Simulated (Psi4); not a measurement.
# One shape, several levels: BSiH3ClO (SMILES [SiH3]O[B]Cl)

We compute a comparison of 3 runs (U-wB97X/cc-pVDZ, UB2PLYP/cc-pVDZ, UDSD-PBEP86/cc-pVDZ) of BSiH3ClO. 

The results are computed with Psi4 1.11.

## Step 1: The structure to begin with

The species is BSiH3ClO (7 atoms), meant as a doublet with charge 0. SMILES: `[SiH3]O[B]Cl`. The B3–Cl4 distance was set to 2.271 Å, away from the relaxed value.

Bond lengths: Si1–O2 1.667 Å, O2–B3 1.324 Å, Si1–H5 1.480 Å, Si1–H6 1.482 Å, Si1–H7 1.480 Å. Angles: Si1–O2–B3 133.9°, O2–Si1–H5 107.1°, O2–Si1–H6 109.9°, O2–Si1–H7 107.2°, H5–Si1–H6 110.9°, H5–Si1–H7 110.6°, H6–Si1–H7 110.9°. A long bond or contact: B3–Cl4 2.271 Å.

## Step 2: Energy and forces at U-wB97X/cc-pVDZ (run 1)

calc.dat reads:

```
memory 2.2 GB

molecule system {
  0 2
  Si    -1.28055968     2.36938397     1.06118704
  O     -0.11289791    -0.32120809    -0.08852233
  B      2.17612735    -1.06519326    -0.77449291
  Cl     3.03301043    -4.98282985    -2.30376512
  H     -2.46787460     1.76731723     3.52028765
  H      0.77659618     4.24248050     1.37563747
  H     -3.19541916     3.28590114    -0.75899716
  units au
  symmetry c1
  no_reorient
  no_com
}

set basis cc-pVDZ
set reference uks
set puream true
set e_convergence 1e-09
set d_convergence 1e-08
set scf_type pk
set dft_radial_points 99
set dft_spherical_points 590
set maxiter 100

e_tot = gradient("wb97x")
```

Started as:

```sh
$ psi4 calc.dat calc.out -n 1
```

calc.out:

```text
[...]
  Running in c1 symmetry.
[...]
  Nuclear repulsion =  161.107110713458866
[...]
  Multiplicity = 2
[...]
  Nalpha       = 24
  Nbeta        = 23
[...]
    Number of basis functions: 79
[...]
   @UKS iter   1:  -851.40333959734880   -8.61535e-01   6.78706e-03 DIIS/ADIIS
[...]
   @UKS iter  15:  -851.53584769875954   -1.81899e-12   3.60017e-09 DIIS
[...]
   @S^2 Observed:                7.615845065E-01
[...]
  @UKS Final Energy:  -851.53584769875954
   => Energetics <=
    Nuclear Repulsion Energy =            161.1071107134588658
    One-Electron Energy =               -1495.0500573248782530
    Two-Electron Energy =                 529.3315904858001204
    DFT Exchange-Correlation Energy =     -46.9244915731403722
    Empirical Dispersion Energy =           0.0000000000000000
    VV10 Nonlocal Energy =                  0.0000000000000000
    Total Energy =                       -851.5358476987595395
[...]
  -Total Gradient:
     Atom            X                  Y                   Z
    ------   -----------------  -----------------  -----------------
       1        0.016941711233    -0.030668736111    -0.013832703547
       2       -0.036672673335     0.037993223524     0.020076783942
       3        0.007838165755     0.043574414751     0.013759071299
       4        0.013387448309    -0.051614502203    -0.020539532243
       5        0.000523025993     0.001581494050    -0.002330328277
       6       -0.003132577970    -0.000978692732     0.000190586868
       7        0.001349160460    -0.000107428734     0.002556086703
[...]
```

Run time: 46 s. Hardware: 1 thread of Intel Xeon 6975P-C (Granite Rapids), shared host; peak memory 1.2 GiB.

## Step 3: The energy at UB2PLYP/cc-pVDZ (density fitting for correlation) (run 2)

job.json reads:

```json
{
  "schema_name": "qcschema_input",
  "schema_version": 1,
  "molecule": {
    "schema_name": "qcschema_molecule",
    "schema_version": 2,
    "symbols": ["Si", "O", "B", "Cl", "H", "H", "H"],
    "geometry": [-1.28055968, 2.36938397, 1.06118704, -0.11289791, -0.32120809, -0.08852233, 2.17612735, -1.06519326, -0.77449291, 3.03301043, -4.98282985, -2.30376512, -2.4678746, 1.76731723, 3.52028765, 0.77659618, 4.2424805, 1.37563747, -3.19541916, 3.28590114, -0.75899716],
    "molecular_charge": 0,
    "molecular_multiplicity": 2,
    "fix_symmetry": "c1",
    "fix_com": true,
    "fix_orientation": true
  },
  "driver": "energy",
  "model": {
    "method": "b2plyp",
    "basis": "cc-pVDZ"
  },
  "keywords": {
    "reference": "uks",
    "puream": true,
    "e_convergence": 1e-09,
    "d_convergence": 1e-08,
    "scf_type": "pk",
    "dft_radial_points": 99,
    "dft_spherical_points": 590,
    "num_frozen_docc": 12,
    "maxiter": 100
  }
}
```

Started as:

```sh
$ psi4 --qcschema job.json -n 1 --memory 2200MB
```

stdout:

```text
[...]
  Running in c1 symmetry.
[...]
  Nuclear repulsion =  161.107110713458866
[...]
  Multiplicity = 2
[...]
  Nalpha       = 24
  Nbeta        = 23
[...]
    Number of basis functions: 79
[...]
   @UKS iter   1:  -850.92991588056998   -7.68310e-01   6.50325e-03 DIIS/ADIIS
[...]
   @UKS iter  15:  -851.04820032536895   -5.22959e-12   5.57735e-09 DIIS
[...]
   @S^2 Observed:                7.660265499E-01
[...]
  @UKS Final Energy:  -851.04820032536895
   => Energetics <=
    Nuclear Repulsion Energy =            161.1071107134588658
    One-Electron Energy =               -1495.0164208594824231
    Two-Electron Energy =                 512.8744285917525758
    DFT Exchange-Correlation Energy =     -30.0133187710980494
    Empirical Dispersion Energy =           0.0000000000000000
    VV10 Nonlocal Energy =                  0.0000000000000000
    Total Energy =                       -851.0482003253689527
[...]
 Multipole Moments:
 ------------------------------------------------------------------------------------
     Multipole            Electronic (a.u.)      Nuclear  (a.u.)        Total (a.u.)
 ------------------------------------------------------------------------------------
 L = 1.  Multiply by 2.5417464519 to convert [e a0] to [Debye]
 Dipole X            :        -39.5466212           38.7240977           -0.8225235
 Dipole Y            :         51.9112774          -50.1366640            1.7746133
 Dipole Z            :         25.5225933          -24.7511037            0.7714896
 Magnitude           :                                                    2.1026159
[...]
```

The result, in JSON:

```text
{
 "driver": "energy",
 "model": {
  "method": "b2plyp",
  "basis": "cc-pVDZ"
 },
 "success": true,
 "return_result": -851.2068189145734,
 "properties": {
  "calcinfo_nbasis": 79,
  "calcinfo_nmo": 79,
  "calcinfo_nalpha": 24,
  "calcinfo_nbeta": 23,
  "calcinfo_natom": 7,
  "nuclear_repulsion_energy": 161.10711071345887,
  "return_energy": -851.2068189145734,
  "scf_one_electron_energy": -1495.0164208594824,
  "scf_two_electron_energy": 512.8744285917526,
  "scf_xc_energy": -30.01331877109805,
  "scf_dipole_moment": [-0.8225235029849145, 1.774613342323903, 0.771489614018698],
  "scf_total_energy": -851.048200325369,
  "scf_iterations": 15
 }
}
```

It took 17 s on 1 thread of Intel Xeon 6975P-C (Granite Rapids), shared host; peak memory 1.1 GiB.

## Step 4: The energy at UDSD-PBEP86/cc-pVDZ (density fitting for correlation) (run 3)

job.inp reads:

```
memory 2200 MB

molecule geom {
  0 2
  Si    -0.677643     1.253824     0.561556
  O     -0.059743    -0.169976    -0.046844
  B      1.151557    -0.563676    -0.409844
  Cl     1.605000    -2.636800    -1.219100
  H     -1.305943     0.935224     1.862856
  H      0.410957     2.245024     0.727956
  H     -1.690943     1.738824    -0.401644
  symmetry c1
}

set {
  basis                cc-pVDZ
  reference            uks
  puream               true
  e_convergence        1e-09
  d_convergence        1e-08
  scf_type             pk
  dft_radial_points    99
  dft_spherical_points 590
  num_frozen_docc      12
  maxiter              100
}

e_tot, wfn = energy('dsd-pbep86', return_wfn=True)
```

Started as:

```sh
$ psi4 -n 1 job.inp job.out
```

job.out:

```text
[...]
  Running in c1 symmetry.
[...]
  Nuclear repulsion =  161.107110715027261
[...]
  Multiplicity = 2
[...]
  Nalpha       = 24
  Nbeta        = 23
[...]
    Number of basis functions: 79
[...]
   @UKS iter   1:  -850.37891496537895   -8.90042e-01   5.79219e-03 DIIS/ADIIS
[...]
   @UKS iter  16:  -850.48541929031614   -3.75167e-12   5.42823e-09 DIIS
[...]
   @S^2 Observed:                7.724023856E-01
[...]
  @UKS Final Energy:  -850.48541929031614
   => Energetics <=
    Nuclear Repulsion Energy =            161.1071107150272610
    One-Electron Energy =               -1494.8687570932902418
    Two-Electron Energy =                 501.1169140348629298
    DFT Exchange-Correlation Energy =     -17.8406869469162466
    Empirical Dispersion Energy =           0.0000000000000000
    VV10 Nonlocal Energy =                  0.0000000000000000
    Total Energy =                       -850.4854192903161447
[...]
 Multipole Moments:
 ------------------------------------------------------------------------------------
     Multipole            Electronic (a.u.)      Nuclear  (a.u.)        Total (a.u.)
 ------------------------------------------------------------------------------------
 L = 1.  Multiply by 2.5417464519 to convert [e a0] to [Debye]
 Dipole X            :          4.6832608           -5.4895836           -0.8063228
 Dipole Y            :         -6.3844367            8.2267213            1.8422846
 Dipole Z            :         -3.0917126            3.8838579            0.7921453
 Magnitude           :                                                    2.1614031
[...]
```

It took 16 s on 1 thread of Intel Xeon 6975P-C (Granite Rapids), shared host; peak memory 1.1 GiB.

## Step 5: The series

| run | level | task | frozen core orbitals | energy (Eh) | HOMO energy (eV) | LUMO energy (eV) | ⟨S²⟩ | wall time |
| --- | --- | --- | --- | --- | --- | --- | --- | --- |
| 1 | U-wB97X/cc-pVDZ | gradient | 0 | -851.535848 | -9.36 | -1.39 | 0.762 | 46 s |
| 2 | UB2PLYP/cc-pVDZ (density fitting for correlation) | energy | 12 | -851.206819 | -8.28 | -1.74 | 0.766 | 17 s |
| 3 | UDSD-PBEP86/cc-pVDZ (density fitting for correlation) | energy | 12 | -850.738319 | -9.33 | -0.77 | 0.772 | 16 s |

## Step 6: What came out

| quantity | value |
| --- | --- |
| run 3: total energy | -850.73832 Eh |
| run 3: HOMO energy (SCF part's orbitals) (highest over α and β) | -9.33 eV |
| run 3: LUMO energy (SCF part's orbitals) (lowest over α and β) | -0.77 eV |
| run 3: ⟨S²⟩ | 0.772 |

Totals of different functionals can't be ranked against each other. All runs together took 80 s, the longest 46 s.
